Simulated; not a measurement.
# AlF4: the cost of one run

Computed with an electronic-structure code through its Python package. Level of theory: Hartree-Fock/6-31G*.

## 1. The system

Bond lengths: F1–Al2 1.801 Å, Al2–F3 1.801 Å, Al2–F4 1.801 Å, Al2–F5 1.801 Å. Angles: F1–Al2–F3 109.5°, F1–Al2–F4 109.5°, F1–Al2–F5 109.5°, F3–Al2–F4 109.5°, F3–Al2–F5 109.5°, F4–Al2–F5 109.5°.

The script holds or builds the structure itself.

## 2. The code

Contents of alf4_freq.py:

```python
import itertools

import dft as az
from ase import Atoms
from ase.data import atomic_numbers, covalent_radii
from ase.thermochemistry import IdealGasThermo
import numpy as np

molecule = (
    az.Crystal.molecule()
    .atom("F", [1.3726, -1.1624, -0.0923])
    .atom("Al", [0.0, 0.0, 0.0])
    .atom("F", [0.6381, 1.6841, -0.0062])
    .atom("F", [-1.0835, -0.2366, -1.419])
    .atom("F", [-0.9272, -0.2851, 1.5174])
)

calc = molecule.calculation()
calc = calc.basis(gaussian="6-31G*")
calc = calc.functional("hf")
calc = calc.charge(-1)
symbols = [site.symbol for site in molecule.cartesian_sites]
start = np.array([site.position_ang for site in molecule.cartesian_sites], dtype=float)
def progress(event):
    if event["event"] == "relax_step":
        row = event["data"]
        print(f"step {row['step']:3d}  E = {row['lagrangian_ev']:.6f} eV  largest force component {row['allowed_force_max_ev_ang']:.4f} eV/A")


summary = calc.relax(force_tolerance=0.003, max_steps=100).session().plan().execute(on_event=progress).report
end = np.array(summary["positions_ang"])

radius = [covalent_radii[atomic_numbers[s]] for s in symbols]
span = lambda where, i, j: np.linalg.norm(where[i] - where[j])
bonded = [(i, j) for i, j in itertools.combinations(range(len(symbols)), 2) if min(span(start, i, j), span(end, i, j)) < 1.2 * (radius[i] + radius[j])]
print("pair        before    after (A)")
for i, j in bonded:
    print(f"{symbols[i]}{i}-{symbols[j]}{j}".ljust(10), f"{span(start, i, j):8.4f} {span(end, i, j):8.4f}")

minimum = az.Crystal.molecule()
for symbol, place in zip(symbols, end):
    minimum = minimum.atom(symbol, place.tolist())
vibrating = (
    minimum.calculation()
    .basis(gaussian="6-31G*")
    .functional("hf")
    .charge(-1)
    .phonons(temperatures=(100, 500, 100))
)
vib = vibrating.run(threads=1, pin="off").report["vibrations"]
sums = vib["harmonic_sums"]
modes = [m["omega_inv_cm"] for m in sums["modes_at_gamma"] if m["rigid_motion"] == "no"]
print("frequencies (1/cm):", " ".join(f"{w:.0f}" for w in modes))
print("imaginary modes:", sum(w < 0 for w in modes), " zero-point energy:", round(sums["zero_point_energy_ev"], 4), "eV")
gas = IdealGasThermo(vib_energies=[w / 8065.544 for w in modes if w > 0], geometry="linear" if len(modes) == 3 * len(symbols) - 5 else "nonlinear",
                     atoms=Atoms(symbols, positions=end), symmetrynumber=1, spin=0.0)
print(f"H(298 K) - E = {gas.get_enthalpy(298.15, verbose=False):.4f} eV")
print(f"S(298 K, 1 bar) = {96485.33 * gas.get_entropy(298.15, 1e5, verbose=False):.1f} J/(mol K) with symmetry number 1")
```

## 3. The input behind the calls

The package turns the script's settings into the engine's input (first run):

```yaml
crystal:
  periodic: [false, false, false]
  atoms:
    - { symbol: F, position_ang: [1.3726, -1.1624, -0.0923] }
    - { symbol: Al, position_ang: [0.0, 0.0, 0.0] }
    - { symbol: F, position_ang: [0.6381, 1.6841, -0.0062] }
    - { symbol: F, position_ang: [-1.0835, -0.2366, -1.419] }
    - { symbol: F, position_ang: [-0.9272, -0.2851, 1.5174] }
basis:
  gaussian:
    orbitals: "6-31G*"
hamiltonian:
  xc: hf
total_charge: -1.0
relax:
  f_tol: 0.003
  max_steps: 100
```

## 4. Launch

The run is started by

```bash
python alf4_freq.py
```

**Question.** How long does this script take on 1 thread of Arm Neoverse V1, shared host, and how much memory does it need?

About 16 s, with a peak of 0.26 GiB.
